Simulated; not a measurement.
# VZn2SbO6: the cost of one run

Method: DFT, PBE, plane-wave PAW, default files, scalar-relativistic, as far as a step names no other.

1 further run of the same task is left out (it didn't finish).

### 1 The starting structure

It takes space group P2_1/m (No. 11, monoclinic). The conventional cell has a = 5.290 Å, b = 7.762 Å, c = 5.311 Å, α = 90.00°, β = 90.91°, γ = 90.00°. V (site symmetry -1) has 6 O at 2.02 to 2.10 Å as nearest neighbours. Zn (site symmetry m) has 4 O at 2.06 to 2.14 Å as nearest neighbours. Zn (site symmetry m) is surrounded by 4 O at 1.99 to 2.21 Å. Sb (site symmetry -1) has 6 O at 1.98 to 2.11 Å as nearest neighbours. O (site symmetry m) is surrounded by 2 Sb at 2.11 Å and 2 Zn at 2.14 to 2.21 Å. Around O (site symmetry m) lie 2 Zn at 1.99 to 2.07 Å and 2 V at 2.07 Å. O (site symmetry 1) has 1 Sb at 2.00 Å and 1 V at 2.02 Å and 1 Zn at 2.06 Å as nearest neighbours. Around O (site symmetry 1) lie 1 Sb at 1.98 Å and 1 Zn at 2.03 Å and 1 V at 2.10 Å.

Coordinates:

```cif
data_structure
_symmetry_space_group_name_H-M 'P 1'
_symmetry_Int_Tables_number 1
_cell_length_a 5.2903
_cell_length_b 7.7619
_cell_length_c 5.3113
_cell_angle_alpha 90.000
_cell_angle_beta 90.913
_cell_angle_gamma 90.000
_cell_volume 218.07
loop_
_atom_site_label
_atom_site_type_symbol
_atom_site_fract_x
_atom_site_fract_y
_atom_site_fract_z
_atom_site_occupancy
V1 V 0.00000 0.00000 0.00000 1
V2 V 0.00000 0.50000 0.00000 1
Zn1 Zn 0.01418 0.75000 0.55115 1
Zn2 Zn 0.98582 0.25000 0.44885 1
Zn3 Zn 0.52912 0.75000 0.01359 1
Zn4 Zn 0.47088 0.25000 0.98641 1
Sb1 Sb 0.50000 0.00000 0.50000 1
Sb2 Sb 0.50000 0.50000 0.50000 1
O1 O 0.37020 0.25000 0.58141 1
O2 O 0.62980 0.75000 0.41859 1
O3 O 0.89199 0.75000 0.91984 1
O4 O 0.10801 0.25000 0.08016 1
O5 O 0.82340 0.06644 0.67418 1
O6 O 0.17660 0.56644 0.32582 1
O7 O 0.82340 0.43356 0.67418 1
O8 O 0.17660 0.93356 0.32582 1
O9 O 0.66493 0.43219 0.18342 1
O10 O 0.33507 0.93219 0.81658 1
O11 O 0.66493 0.06781 0.18342 1
O12 O 0.33507 0.56781 0.81658 1
```

### 2 Single point at the given positions

Input file input.yaml:

```yaml
crystal:
  lattice:
    - [5.2902780956, 0.0, 0.0]
    - [0.0, 7.7619090006, 0.0]
    - [-0.0846031066, 0.0, 5.3106233692]
  atoms:
    - { symbol: V, position: [0.0, 0.0, 0.0] }
    - { symbol: V, position: [0.0, 0.5, 0.0] }
    - { symbol: Zn, position: [0.014177, 0.75, 0.551148] }
    - { symbol: Zn, position: [0.985823, 0.25, 0.448852] }
    - { symbol: Zn, position: [0.529117, 0.75, 0.013594] }
    - { symbol: Zn, position: [0.470883, 0.25, 0.986406] }
    - { symbol: Sb, position: [0.5, 0.0, 0.5] }
    - { symbol: Sb, position: [0.5, 0.5, 0.5] }
    - { symbol: O, position: [0.370196, 0.25, 0.581409] }
    - { symbol: O, position: [0.629804, 0.75, 0.418591] }
    - { symbol: O, position: [0.891989, 0.75, 0.919844] }
    - { symbol: O, position: [0.108011, 0.25, 0.080156] }
    - { symbol: O, position: [0.8234025, 0.066438, 0.6741825] }
    - { symbol: O, position: [0.1765975, 0.566438, 0.3258175] }
    - { symbol: O, position: [0.8234025, 0.433562, 0.6741825] }
    - { symbol: O, position: [0.1765975, 0.933562, 0.3258175] }
    - { symbol: O, position: [0.6649345, 0.432195, 0.1834195] }
    - { symbol: O, position: [0.3350655, 0.932195, 0.8165805] }
    - { symbol: O, position: [0.6649345, 0.067805, 0.1834195] }
    - { symbol: O, position: [0.3350655, 0.567805, 0.8165805] }
kpoints:
  mp_grid: { grid: [4, 3, 4] }
scf:
  occupations: { method: fermi_dirac, width: 0.02 }
hamiltonian:
  xc: pbe
  pseudopotentials: { kind: paw }
output:
  forces: true
  stress: true
  populations: true
  efg:
    quadrupole_moments_barn: { V: -0.052, Zn: 0.122, Sb: -0.543, O: -0.02558 }
    contact_densities: true
  write_density: true
  write_potential: true
  elf: true
  volumetric_format: npy
```

Started as:

```
dft run input.yaml --threads 1 --pin off --max-ram 2560MiB --backend cpu --events-out ev --progress --plain --runs-dir out
```

**Question.** How long does this run take on 1 thread of Intel Xeon Platinum 8488C (Sapphire Rapids), shared host, and how much memory does it need?

About 40 s, with a peak of 0.86 GiB.
